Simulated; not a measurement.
# Sr3Ag2: a trial structure relaxed, part 2 of 2

Where does Sr3Ag2 go from the start given, A-type sesquioxide type (P-3m1, No. 164)?

DFT PBE, scalar-relativistic, plane waves, PAW.

### 4 A loose first relaxation

input.yaml reads:

```yaml
crystal:
  lattice:
    - [5.5611176609, 0.0, 0.0]
    - [-2.7805588305, 4.8160691678, 0.0]
    - [0.0, 0.0, 6.7568933094]
  atoms:
    - { symbol: Sr, position: [0.0, 0.0, 0.0] }
    - { symbol: Sr, position: [0.3333333333, 0.6666666667, 0.6701584451] }
    - { symbol: Sr, position: [0.6666666667, 0.3333333333, 0.3298415549] }
    - { symbol: Ag, position: [0.3333333333, 0.6666666667, 0.1683073994] }
    - { symbol: Ag, position: [0.6666666667, 0.3333333333, 0.8316926006] }
basis:
  ecutwfc: 420
kpoints:
  mp_grid: { grid: [6, 6, 4] }
hamiltonian:
  xc: pbe
scf:
  occupations: { method: gaussian, width: 0.1 }
  lower_state_search: "off"
output:
  forces: true
  stress: true
  eigenvalues: true
relax:
  adjacent_minimum: "off"
  f_tol: 0.04
  max_steps: 70
  cell: { stress_tol: 0.4 }
```

The run is started by

```
dft run input.yaml --threads 1 --pin off --max-ram 2560MiB --backend cpu --events-out ev --progress --plain --runs-dir out
```

Standard output, shortened:

```text
Warning: RAYON_NUM_THREADS=1 ignored (pool sized by the plan → 1); use --threads N
[...]
Pseudopotentials: kind: paw
Pseudopotential: Sr, paw, valence charge 10, recommended cutoff 420 eV (normal), Sr.paw
Pseudopotential: Ag, paw, valence charge 19, recommended cutoff 420 eV (normal), Ag.paw
Functional definition: PBE
[...]
Crystal: 5 atoms, lattice volume = 180.968 Å³
[...]
  cell:  # Å, volume = 180.9680 Å³
    - [5.561117660915187, 2.8867412690907852e-11, 0.0]
    - [-2.7805588304825934, 4.816069167772414, 0.0]
    - [0.0, 0.0, 6.7568933094]
  atoms:
    - { symbol: Sr, position: [0.0, 0.0, 0.0] }
    - { symbol: Sr, position: [0.33333333333333326, 0.6666666666666666, 0.6701584451] }
    - { symbol: Sr, position: [0.6666666666666666, 0.33333333333333337, 0.32984155489999994] }
    - { symbol: Ag, position: [0.33333333333333326, 0.6666666666666666, 0.1683073994] }
    - { symbol: Ag, position: [0.6666666666666666, 0.33333333333333337, 0.8316926005999999] }
```

Wall time 20 s (1 thread of Arm Neoverse V1, shared host); peak memory 0.47 GiB.

Relaxation path:

| step | E - E(step 1) (eV/cell) | largest force component (eV/Å) | pressure (GPa) | volume (Å³) |
| --- | --- | --- | --- | --- |
| 1 | 0.0000 | 0.0280 | 0.24 | 180.97 |
| 2 | 0.0000 | 0.0280 | 0.24 | 180.97 |

Step 1 is the start. Step 2 repeats the geometry before it on a plane-wave basis chosen anew for that cell, so its energy need not be comparable with the rows above.

|  | before | after | change |
| --- | --- | --- | --- |
| a (Å) | 5.561 | 5.561 | 0.0 % |
| b (Å) | 5.561 | 5.561 | 0.0 % |
| c (Å) | 6.757 | 6.757 | 0.0 % |
| volume (Å³/atom) | 36.19 | 36.19 | 0.0 % |
| shortest distance (Å) | 3.366 | 3.366 | 0.0 % |
| space group (0.01 Å) | P-3m1 | P-3m1 | same |

Forces and stress were held to the start's 12 operations: a distortion of lower symmetry was not tested.

### 5 Full relaxation

Edit input.yaml of step 4 so:

```diff
@@ -14,3 +14,3 @@
 kpoints:
-  mp_grid: { grid: [6, 6, 4] }
+  mp_grid: { grid: [12, 12, 6] }
 hamiltonian:
@@ -19,3 +19,2 @@
   occupations: { method: gaussian, width: 0.1 }
-  lower_state_search: "off"
 output:
@@ -26,4 +25,4 @@
   adjacent_minimum: "off"
-  f_tol: 0.04
-  max_steps: 70
-  cell: { stress_tol: 0.4 }
+  f_tol: 0.01
+  max_steps: 80
+  cell: { stress_tol: 0.05 }
```

The run is started by

```
dft run input.yaml --threads 1 --pin off --max-ram 2560MiB --backend cpu --events-out ev --progress --plain --runs-dir out
```

Standard output:

```text
Warning: RAYON_NUM_THREADS=1 ignored (pool sized by the plan → 1); use --threads N
[... 9 set-up lines as earlier in the session ...]
Crystal: 5 atoms, lattice volume = 180.968 Å³
Basis set: ecut = 420 eV, 3563 PW (Γ), exchange–correlation on 80×80×96 points (8 copies of the dense FFT grid, shifted against one another)
Bands: 41, of which v1, the nominal top of the filled ones, is band 34 counted from 1 (33 counted from 0)
[... 1 set-up line as earlier in the session ...]
Space group: P-3m1 (ITA 164), of the structure as read, at distance tolerance 5.7e-5 Å
k-points: 100 of 864
[... 8 set-up lines as earlier in the session ...]
SCF iter   1: F=—  HF=-25814.765376 eV  |F-HF|=—  |Δ(HF+E_count)|=         —  Δρ=1.36e-3  dr2=1.40e-2  ethr=1.77e-3  ⟨swp⟩=10.3  Hψ=20568  notcnv=0
preconditioner: auto → Kerker (q_TF=auto, 2.318 Å⁻¹)  [metal: Δε(μ)=0.016 eV  Ē_g=10.909 eV  σ=0.100 eV  W_gap=0.09  n_scr=40 (ndim 8)  ℏωp=18.7 eV  f_vac=0.000  D(μ)=4.76/eV (n_scr^D=22)]
SCF iter   2: F=—  HF=-25814.769637 eV  |F-HF|=—  |Δ(HF+E_count)|=   4.26e-3  Δρ=9.49e-4  dr2=5.64e-3  ethr=2.06e-5  ⟨swp⟩=2.4  Hψ=6724  notcnv=0  defer=1
SCF iter   3: F=—  HF=-25814.769353 eV  |F-HF|=—  |Δ(HF+E_count)|=   2.84e-4  Δρ=9.94e-4  dr2=2.85e-3  ethr=8.29e-6  ⟨swp⟩=2.2  Hψ=5811  notcnv=0  defer=2
SCF iter   4: F=—  HF=-25814.768828 eV  |F-HF|=—  |Δ(HF+E_count)|=   5.25e-4  Δρ=3.37e-4  dr2=4.27e-4  ethr=4.19e-6  ⟨swp⟩=2.1  Hψ=5520  notcnv=0  defer=1
SCF iter   5: F=—  HF=-25814.768757 eV  |F-HF|=—  |Δ(HF+E_count)|=   7.04e-5  Δρ=8.42e-5  dr2=3.00e-5  ethr=6.28e-7  ⟨swp⟩=2.0  Hψ=5322  notcnv=0  defer=1
SCF iter   6: F=—  HF=-25814.768928 eV  |F-HF|=—  |Δ(HF+E_count)|=   1.71e-4  Δρ=2.26e-5  dr2=1.97e-6  ethr=4.41e-8  ⟨swp⟩=2.0  Hψ=5371  notcnv=0  defer=1
SCF iter   7: F=—  HF=-25814.768928 eV  |F-HF|=—  |Δ(HF+E_count)|=   1.04e-7  Δρ=7.48e-6  dr2=2.07e-7  ethr=2.89e-9  ⟨swp⟩=2.5  Hψ=6729  notcnv=0  defer=1
SCF iter   8: F=-25814.768928 eV  HF=-25814.768928 eV  |F-HF|=2.14e-8  |Δ(HF+E_count)|=   2.94e-8  Δρ=3.53e-6  dr2=3.75e-8  ethr=1.47e-10  ⟨swp⟩=10.9  Hψ=18744  notcnv=0
SCF 1 converged in 8 iterations: F = -25814.768928 eV  dr2 = 3.75e-8
relax step   1: F+E_penalty+E_count = -25814.76892819 eV  Δ(F+E_penalty+E_count) = +0.000e0 eV  max|allowed force component| = 3.625e-2 eV/Å  Δτ_max = 0.0000 Å  P = +0.201 GPa  Ω = 180.968 Å³  (8 SCF iters, dr2 threshold 1.00e-7 eV, accepted)
Crystal: 5 atoms, lattice volume = 181.959 Å³
[... 2 set-up lines as earlier in the session ...]
iter 1 solved again at ethr=1.34e-6 eV; its pass at ethr=3.10e-3 eV (dr2=9.09e-4 eV) is discarded
SCF iter   1: F=—  HF=-25814.770675 eV  |F-HF|=—  |Δ(HF+E_count)|=         —  Δρ=6.19e-4  dr2=1.29e-3  ethr=1.34e-6  ⟨swp⟩=3.0  Hψ=21646  notcnv=0
preconditioner: auto → Kerker (q_TF=auto, 2.316 Å⁻¹)  [metal: Δε(μ)=0.005 eV  Ē_g=10.897 eV  σ=0.100 eV  W_gap=0.03  n_scr=40 (ndim 8)  ℏωp=18.7 eV  f_vac=0.000  D(μ)=4.77/eV (n_scr^D=22)]
SCF iter   2: F=—  HF=-25814.770411 eV  |F-HF|=—  |Δ(HF+E_count)|=   2.64e-4  Δρ=2.53e-4  dr2=2.39e-4  ethr=1.34e-6  ⟨swp⟩=2.0  Hψ=5316  notcnv=0
SCF iter   3: F=—  HF=-25814.770537 eV  |F-HF|=—  |Δ(HF+E_count)|=   1.26e-4  Δρ=1.21e-4  dr2=8.96e-5  ethr=3.52e-7  ⟨swp⟩=1.1  Hψ=4176  notcnv=0
SCF iter   4: F=—  HF=-25814.770516 eV  |F-HF|=—  |Δ(HF+E_count)|=   2.11e-5  Δρ=4.28e-5  dr2=6.93e-6  ethr=1.32e-7  ⟨swp⟩=2.0  Hψ=5485  notcnv=0
SCF iter   5: F=—  HF=-25814.770515 eV  |F-HF|=—  |Δ(HF+E_count)|=   9.39e-7  Δρ=2.06e-5  dr2=8.02e-7  ethr=1.02e-8  ⟨swp⟩=2.3  Hψ=6325  notcnv=0
SCF iter   6: F=-25814.770515 eV  HF=-25814.770515 eV  |F-HF|=2.98e-8  |Δ(HF+E_count)|=   1.45e-7  Δρ=3.60e-6  dr2=5.56e-8  ethr=4.23e-10  ⟨swp⟩=7.4  Hψ=18811  notcnv=0
SCF 2 converged in 6 iterations: F = -25814.770515 eV  dr2 = 5.56e-8
relax step   2: F+E_penalty+E_count = -25814.77051473 eV  Δ(F+E_penalty+E_count) = -1.587e-3 eV  max|allowed force component| = 1.698e-2 eV/Å  Δτ_max = 0.0068 Å  P = +0.072 GPa  Ω = 181.959 Å³  energy of the carried Pulay correction = -9.209e-5 eV  (6 SCF iters, dr2 threshold 2.87e-7 eV, accepted)
Crystal: 5 atoms, lattice volume = 182.758 Å³
Basis set: ecut = 420 eV, 3575 PW (Γ), exchange–correlation on 80×80×96 points (8 copies of the dense FFT grid, shifted against one another)
iter 1 solved again at ethr=2.22e-6 eV; its pass at ethr=3.10e-3 eV (dr2=1.51e-3 eV) is discarded
SCF iter   1: F=—  HF=-25814.771779 eV  |F-HF|=—  |Δ(HF+E_count)|=         —  Δρ=8.22e-4  dr2=1.62e-3  ethr=2.22e-6  ⟨swp⟩=2.7  Hψ=22211  notcnv=0
preconditioner: auto → Kerker (q_TF=auto, 2.314 Å⁻¹)  [metal: Δε(μ)=0.008 eV  Ē_g=10.890 eV  σ=0.100 eV  W_gap=0.05  n_scr=40 (ndim 8)  ℏωp=18.6 eV  f_vac=0.000  D(μ)=4.76/eV (n_scr^D=22)]
SCF iter   2: F=—  HF=-25814.771379 eV  |F-HF|=—  |Δ(HF+E_count)|=   4.00e-4  Δρ=3.82e-4  dr2=2.57e-4  ethr=2.22e-6  ⟨swp⟩=2.0  Hψ=5256  notcnv=0
SCF iter   3: F=—  HF=-25814.771300 eV  |F-HF|=—  |Δ(HF+E_count)|=   7.91e-5  Δρ=1.34e-4  dr2=4.03e-5  ethr=3.78e-7  ⟨swp⟩=2.0  Hψ=5413  notcnv=0
SCF iter   4: F=—  HF=-25814.771463 eV  |F-HF|=—  |Δ(HF+E_count)|=   1.64e-4  Δρ=5.76e-5  dr2=1.10e-5  ethr=5.92e-8  ⟨swp⟩=2.0  Hψ=5497  notcnv=0
SCF iter   5: F=—  HF=-25814.771462 eV  |F-HF|=—  |Δ(HF+E_count)|=   1.07e-6  Δρ=1.36e-5  dr2=1.17e-6  ethr=1.61e-8  ⟨swp⟩=2.9  Hψ=7315  notcnv=0
SCF iter   6: F=-25814.771462 eV  HF=-25814.771462 eV  |F-HF|=3.98e-8  |Δ(HF+E_count)|=   1.02e-7  Δρ=3.99e-6  dr2=5.61e-8  ethr=1.30e-10  ⟨swp⟩=5.5  Hψ=20824  notcnv=0
SCF 3 converged in 6 iterations: F = -25814.771462 eV  dr2 = 5.61e-8
relax step   3: F+E_penalty+E_count = -25814.77146196 eV  Δ(F+E_penalty+E_count) = -9.472e-4 eV  max|allowed force component| = 5.067e-3 eV/Å  Δτ_max = 0.0091 Å  P = -0.016 GPa  Ω = 182.758 Å³  energy of the carried Pulay correction = -1.660e-4 eV  (6 SCF iters, dr2 threshold 8.84e-8 eV, accepted)
Crystal: 5 atoms, lattice volume = 182.847 Å³
iter 1 solved again at ethr=1.01e-6 eV; its pass at ethr=3.10e-3 eV (dr2=6.85e-4 eV) is discarded
SCF iter   1: F=—  HF=-25814.771686 eV  |F-HF|=—  |Δ(HF+E_count)|=         —  Δρ=4.51e-4  dr2=4.84e-4  ethr=1.01e-6  ⟨swp⟩=3.0  Hψ=21362  notcnv=0
preconditioner: auto → Kerker (q_TF=auto, 2.314 Å⁻¹)  [metal: Δε(μ)=0.011 eV  Ē_g=10.882 eV  σ=0.100 eV  W_gap=0.06  n_scr=40 (ndim 8)  ℏωp=18.6 eV  f_vac=0.000  D(μ)=4.74/eV (n_scr^D=22)]
SCF iter   2: F=—  HF=-25814.771566 eV  |F-HF|=—  |Δ(HF+E_count)|=   1.20e-4  Δρ=2.23e-4  dr2=9.69e-5  ethr=7.12e-7  ⟨swp⟩=2.0  Hψ=5237  notcnv=0
SCF iter   3: F=—  HF=-25814.771535 eV  |F-HF|=—  |Δ(HF+E_count)|=   3.10e-5  Δρ=4.95e-5  dr2=3.14e-6  ethr=1.43e-7  ⟨swp⟩=2.0  Hψ=5439  notcnv=0
SCF iter   4: F=—  HF=-25814.771691 eV  |F-HF|=—  |Δ(HF+E_count)|=   1.56e-4  Δρ=2.90e-5  dr2=1.55e-6  ethr=4.62e-9  ⟨swp⟩=2.0  Hψ=7320  notcnv=0
SCF iter   5: F=—  HF=-25814.771691 eV  |F-HF|=—  |Δ(HF+E_count)|=   1.80e-7  Δρ=6.18e-6  dr2=1.66e-7  ethr=2.28e-9  ⟨swp⟩=2.1  Hψ=6030  notcnv=0
SCF iter   6: F=—  HF=-25814.771691 eV  |F-HF|=—  |Δ(HF+E_count)|=   3.01e-8  Δρ=2.03e-6  dr2=7.83e-9  ethr=2.44e-10  ⟨swp⟩=2.9  Hψ=6618  notcnv=0
SCF iter   7: F=—  HF=-25814.771691 eV  |F-HF|=—  |Δ(HF+E_count)|=  1.82e-10  Δρ=6.41e-7  dr2=1.69e-9  ethr=1.15e-11  ⟨swp⟩=2.1  Hψ=6885  notcnv=0
SCF iter   8: F=—  HF=-25814.771691 eV  |F-HF|=—  |Δ(HF+E_count)|=  1.13e-10  Δρ=2.54e-7  dr2=2.60e-10  ethr=2.49e-12  ⟨swp⟩=2.0  Hψ=4544  notcnv=0
SCF iter   9: F=-25814.771691 eV  HF=-25814.771691 eV  |F-HF|=1.09e-11  |Δ(HF+E_count)|=  7.28e-12  Δρ=6.55e-8  dr2=2.75e-11  ethr=1.00e-12  ⟨swp⟩=5.1  Hψ=15080  notcnv=0
SCF 4 converged in 9 iterations: F = -25814.771691 eV  dr2 = 2.75e-11
relax step   4: F+E_penalty+E_count = -25814.77169131 eV  Δ(F+E_penalty+E_count) = -2.293e-4 eV  max|allowed force component| = 1.991e-3 eV/Å  Δτ_max = 0.0056 Å  P = -0.019 GPa  Ω = 182.847 Å³  energy of the carried Pulay correction = -1.742e-4 eV  (9 SCF iters, accepted)
[... 1 set-up line as earlier in the session ...]
iter 1 solved again at ethr=9.53e-7 eV; its pass at ethr=3.10e-3 eV (dr2=6.48e-4 eV) is discarded
SCF iter   1: F=—  HF=-25814.771694 eV  |F-HF|=—  |Δ(HF+E_count)|=         —  Δρ=1.96e-5  dr2=1.05e-7  ethr=9.53e-7  ⟨swp⟩=3.5  Hψ=31704  notcnv=0
eigensolver tolerance schedule: the retry pair's looser diagonalisation over-reported the residual by 6186.70 of it (diagonalisation noise at an unbounded share of the residual, at the tolerance the schedule requests for it); recorded, not acted on — ethr = c·dr2/N_el stays at c = 1.0e-1
preconditioner: auto → Kerker (q_TF=auto, 2.314 Å⁻¹)  [metal: Δε(μ)=0.010 eV  Ē_g=10.882 eV  σ=0.100 eV  W_gap=0.06  n_scr=40 (ndim 8)  ℏωp=18.6 eV  f_vac=0.000  D(μ)=4.73/eV (n_scr^D=22)]
SCF iter   2: F=—  HF=-25814.771858 eV  |F-HF|=—  |Δ(HF+E_count)|=   1.63e-4  Δρ=9.68e-6  dr2=2.40e-8  ethr=1.54e-10  ⟨swp⟩=4.0  Hψ=10682  notcnv=0
SCF iter   3: F=—  HF=-25814.771858 eV  |F-HF|=—  |Δ(HF+E_count)|=   3.87e-7  Δρ=1.40e-6  dr2=2.65e-9  ethr=3.53e-11  ⟨swp⟩=2.0  Hψ=7514  notcnv=0
SCF iter   4: F=—  HF=-25814.771858 eV  |F-HF|=—  |Δ(HF+E_count)|=  8.88e-10  Δρ=4.76e-7  dr2=8.70e-11  ethr=3.90e-12  ⟨swp⟩=2.0  Hψ=5240  notcnv=0
SCF iter   5: F=-25814.771858 eV  HF=-25814.771858 eV  |F-HF|=1.09e-11  |Δ(HF+E_count)|=  3.49e-10  Δρ=1.37e-7  dr2=2.25e-11  ethr=1.00e-12  ⟨swp⟩=7.4  Hψ=17351  notcnv=0
SCF 5 converged in 5 iterations: F = -25814.771858 eV  dr2 = 2.25e-11
relax step   5: F+E_penalty+E_count = -25814.77185808 eV  Δ(F+E_penalty+E_count) = -1.668e-4 eV  max|allowed force component| = 1.985e-3 eV/Å  Δτ_max = 0.0000 Å  P = -0.020 GPa  Ω = 182.847 Å³  stress off target by 3.03e-2 GPa  SCF on the basis re-selected at this cell (its energy is not comparable with the rows above)  (5 SCF iters)
basis re-selected at this cell: Δ(F+E_penalty+E_count) = -1.668e-4 eV, ΔP = -0.001 GPa vs the last step (what re-selecting the basis moved, of the pressure what is left beyond the Pulay correction that the steps carried, after the strain that the cell walked since its last selection, with what the two solves' SCF thresholds leave and, on support functions, any second-order correction that the steps lacked; it is no measure of the basis error at this ecutwfc). This SCF's stress stands 3.03e-2 GPa from its target on what of the cell is left free (relax.cell.stress_tol is 5.00e-2 GPa) and its largest allowed force component is 1.98e-3 eV/Å (relax.f_tol is 1.00e-2 eV/Å): within both
SCF converged after 5 iterations
Free energy (F): -25814.771858 eV
Harris-Foulkes:  -25814.771858 eV  (|F-HF|=1.09e-11)
Internal energy: -25814.748187 eV  (E = F + TS)
E sigma→0 (E₀):  -25814.760023 eV
Entropy (-TS):   -0.023671 eV (-4.734 meV/atom)
Fermi energy:    7.848726 eV
--- Per-component energies (eV) ---
  E_band       = -1158.095542
  E_kinetic    = 1784.421936
  E_local      = -9710.988206  (includes V_loc(G=0)·N_el)
  E_nonlocal   = 765.103106
  E_hartree    = 3949.729363
  E_xc         = -886.326995
  E_vxc        = -951.200270  (∫ρ·V_xc dr)
  E_paw        = -15887.226591  (= ΣΔE_a)
  E_vpaw       = -944.890995  (= ΣTr[D̂ρ^β])
  E_aug_tail   = 0.000618  (compensation charges beyond the density's cutoff)
  E_ewald      = -5829.461418
  E_smearing   = -0.023671  (= −TS)
  E_closure    = -0.000000  (closes the sum)
  Σ components = -25814.771858   (vs F -25814.771858, Δ=0.00e0)
--- Forces (eV/Å), atoms counted from 1 ---
  atom   1  Sr     0.00000000     0.00000000     0.00000000
  atom   2  Sr    -0.00000000     0.00000000     0.00198496
  atom   3  Sr     0.00000000    -0.00000000    -0.00198496
  atom   4  Ag     0.00000000    -0.00000000    -0.00108738
  atom   5  Ag    -0.00000000     0.00000000     0.00108738
  max |Σ_I F_I| component: 2.78e-17 eV/Å
--- Stress (GPa, compression-positive) ---
       -0.030339      -0.000000       0.000000
       -0.000000      -0.030339      -0.000000
        0.000000      -0.000000       0.001967
  P = ⅓ Tr σ = -0.0196 GPa (-0.196 kbar)
--- Band table (eV; the first three rows and the last of 100) ---
  k-point 0: bands = ["-84.4308", "-84.4308", "-47.8971", "-47.8971", "-47.8967", "-47.8967", "-47.8858", "-47.8853", "-28.4246", "-28.4013", "-28.3544", "-10.4804", "-10.4804", "-10.4691", "-10.4534", "-10.4458", "-10.4458", "-10.3140", "-10.3059", "-10.3059", "3.0510", "3.0716", "3.0716", "3.0770", "3.1589", "3.1589", "3.2525", "3.2677", "3.2677", "3.4118", "3.4118", "5.8296", "6.8559", "8.0767", "8.0767", "8.9026", "8.9026", "9.2114", "9.2114", "10.5446", "10.6963"]
  k-point 1: bands = ["-84.4308", "-84.4308", "-47.8971", "-47.8971", "-47.8967", "-47.8967", "-47.8858", "-47.8853", "-28.4238", "-28.4024", "-28.3541", "-10.4908", "-10.4908", "-10.4831", "-10.4337", "-10.4309", "-10.4309", "-10.3217", "-10.3104", "-10.3104", "3.0772", "3.0772", "3.0952", "3.1483", "3.1612", "3.1612", "3.2674", "3.2674", "3.2740", "3.4112", "3.4112", "5.5275", "7.0814", "7.9493", "7.9493", "8.9512", "8.9512", "9.3124", "9.3124", "10.1931", "11.0353"]
  k-point 2: bands = ["-84.4308", "-84.4308", "-47.8972", "-47.8972", "-47.8967", "-47.8967", "-47.8858", "-47.8853", "-28.4220", "-28.4048", "-28.3535", "-10.5031", "-10.5031", "-10.4959", "-10.4074", "-10.4074", "-10.4041", "-10.3429", "-10.3217", "-10.3217", "3.0887", "3.0887", "3.1437", "3.1660", "3.1660", "3.2220", "3.2670", "3.2670", "3.4101", "3.4101", "3.5027", "4.9669", "7.4710", "7.7634", "7.7634", "8.9749", "8.9749", "9.4797", "9.4797", "9.9101", "10.5996"]
  k-point 99: bands = ["-84.4308", "-84.4308", "-47.8972", "-47.8969", "-47.8969", "-47.8966", "-47.8855", "-47.8855", "-28.4109", "-28.4109", "-28.3577", "-10.5624", "-10.5438", "-10.5438", "-10.3834", "-10.3623", "-10.3623", "-10.3615", "-10.3103", "-10.3103", "3.0946", "3.1471", "3.1650", "3.1650", "3.2333", "3.2333", "3.2469", "3.2493", "3.2493", "3.3807", "5.4468", "5.4468", "6.8124", "6.8124", "6.8523", "7.8360", "9.4894", "9.4894", "9.8912", "9.9274", "9.9274"]
--- Relaxed structure (4 steps of the walk, 4 accepted, 1 SCFs on fresh bases) ---
  F+E_penalty+E_count = -25814.77185808 eV   max|allowed force component| = 1.985e-3 eV/Å   (the final SCF, on the basis selected at the relaxed cell)
  cell:  # Å, volume = 182.8469 Å³
    - [5.553222292290587, 2.8826428154299433e-11, 4.2197274455545356e-18]
    - [-2.776611146170258, 4.809231577971289, -2.1098637227772686e-18]
    - [5.127071549798274e-18, 2.6615332480539163e-29, 6.8464734420986515]
  atoms:
    - { symbol: Sr, position: [6.406450579416511e-36, -8.531128613190115e-35, 5.1346777181267865e-20] }
    - { symbol: Sr, position: [0.3333333333333333, 0.6666666666666667, 0.6689244788642211] }
    - { symbol: Sr, position: [0.6666666666666667, 0.33333333333333337, 0.33107552113577887] }
    - { symbol: Ag, position: [0.3333333333333333, 0.6666666666666667, 0.17081276386968555] }
    - { symbol: Ag, position: [0.6666666666666667, 0.33333333333333337, 0.8291872361303144] }
```

Wall time 3.3 min (1 thread of Arm Neoverse V1, shared host); peak memory 0.76 GiB.

Relaxation path:

| step | energy from step 1 (eV/cell) | largest force component (eV/Å) | pressure (GPa) | volume (Å³) |
| --- | --- | --- | --- | --- |
| 1 | 0.0000 | 0.0362 | 0.20 | 180.97 |
| 2 | -0.0016 | 0.0170 | 0.07 | 181.96 |
| 3 | -0.0025 | 0.0051 | -0.02 | 182.76 |
| 4 | -0.0028 | 0.0020 | -0.02 | 182.85 |
| 5 | -0.0029 | 0.0020 | -0.02 | 182.85 |

Step 1 is the start. Step 5 repeats the geometry before it on a plane-wave basis chosen anew for that cell, so its energy need not be comparable with the rows above.

|  | before | after | change |
| --- | --- | --- | --- |
| a (Å) | 5.561 | 5.553 | -0.1 % |
| b (Å) | 5.561 | 5.553 | -0.1 % |
| c (Å) | 6.757 | 6.846 | +1.3 % |
| volume (Å³/atom) | 36.19 | 36.57 | +1.0 % |
| shortest distance (Å) | 3.366 | 3.389 | +0.7 % |
| space group (0.01 Å) | P-3m1 | P-3m1 | same |

The run keeps the 12 symmetry operations of the start, so it could not have lowered the symmetry.

### 6 Changed: mp_grid.grid [6, 6, 3], scf.algorithm density_mixing, accuracy high

input.yaml reads:

```yaml
crystal:
  lattice:
    - [5.5532222923, 0.0, 0.0]
    - [-2.7766111462, 4.809231578, 0.0]
    - [0.0, 0.0, 6.8464734421]
  atoms:
    - { symbol: Sr, position: [0.0, 0.0, 0.0] }
    - { symbol: Sr, position: [0.3333333333, 0.6666666667, 0.6689244789] }
    - { symbol: Sr, position: [0.6666666667, 0.3333333333, 0.3310755211] }
    - { symbol: Ag, position: [0.3333333333, 0.6666666667, 0.1708127639] }
    - { symbol: Ag, position: [0.6666666667, 0.3333333333, 0.8291872361] }
basis:
  ecutwfc: 420
kpoints:
  mp_grid: { grid: [6, 6, 3] }
hamiltonian:
  xc: pbe
scf:
  occupations: { method: gaussian, width: 0.1 }
  algorithm: density_mixing
output:
  forces: true
  eigenvalues: true
  stress: true
accuracy: high
```

The run is started by

```
dft run input.yaml --threads 1 --pin off --max-ram 2560MiB --backend cpu --events-out ev --progress --plain --runs-dir out
```

Standard output, shortened:

```text
Warning: RAYON_NUM_THREADS=1 ignored (pool sized by the plan → 1); use --threads N
[...]
[... 4 set-up lines as earlier in the session ...]
[...]
Crystal: 5 atoms, lattice volume = 182.847 Å³
[...]
  atom   2  Sr    -0.00000000    -0.00000000     0.01376109
  atom   3  Sr     0.00000000     0.00000000    -0.01376109
  atom   4  Ag     0.00000000     0.00000000    -0.01154942
  atom   5  Ag    -0.00000000    -0.00000000     0.01154942
[...]
--- Stress (GPa, compression-positive) ---
        0.176274      -0.000000       0.000000
       -0.000000       0.176274       0.000000
        0.000000       0.000000      -0.016158
  P = ⅓ Tr σ = 0.1121 GPa (1.121 kbar)
--- Band table (eV; the first three rows and the last of 17) ---
[...]
```

Wall time 8.6 s (1 thread of Arm Neoverse V1, shared host); peak memory 0.45 GiB.

```tsv
run	ending	energy change	pressure (GPa)	gap (eV)	force (eV/Å)	cycles	time
step 5	converged	0	0.0	0.00	0.00	-	3.3 min
variant	converged	+2.5 meV/atom	0.1	0.00	0.01	11	8.6 s
```

Changing the k-point mesh, solver and accuracy level moves the energy by +2.5 meV/atom.

### 7 Results

This closing draws on all 2 parts. Changes of volume or cell count from the first structure of part 1.

Formation energies count from the elements, computed with the same settings in runs not shown here.

```
                          quantity                                                                       value
                              cell  a = 5.553 Å, b = 5.553 Å, c = 6.846 Å, α = 90.00°, β = 90.00°, γ = 120.00°
                       space group                                                             P-3m1 (No. 164)
                            volume                                                               36.57 Å³/atom
                   gap on the mesh                                                                none (metal)
formation energy from the elements                                                              -0.199 eV/atom
```

What this shows: The space group stayed P-3m1, and from the first guess the volume went from 35.18 to 36.57 Å³/atom. With -0.20 eV/atom it lies under the elements, which doesn't yet make it stable against other compounds of them.
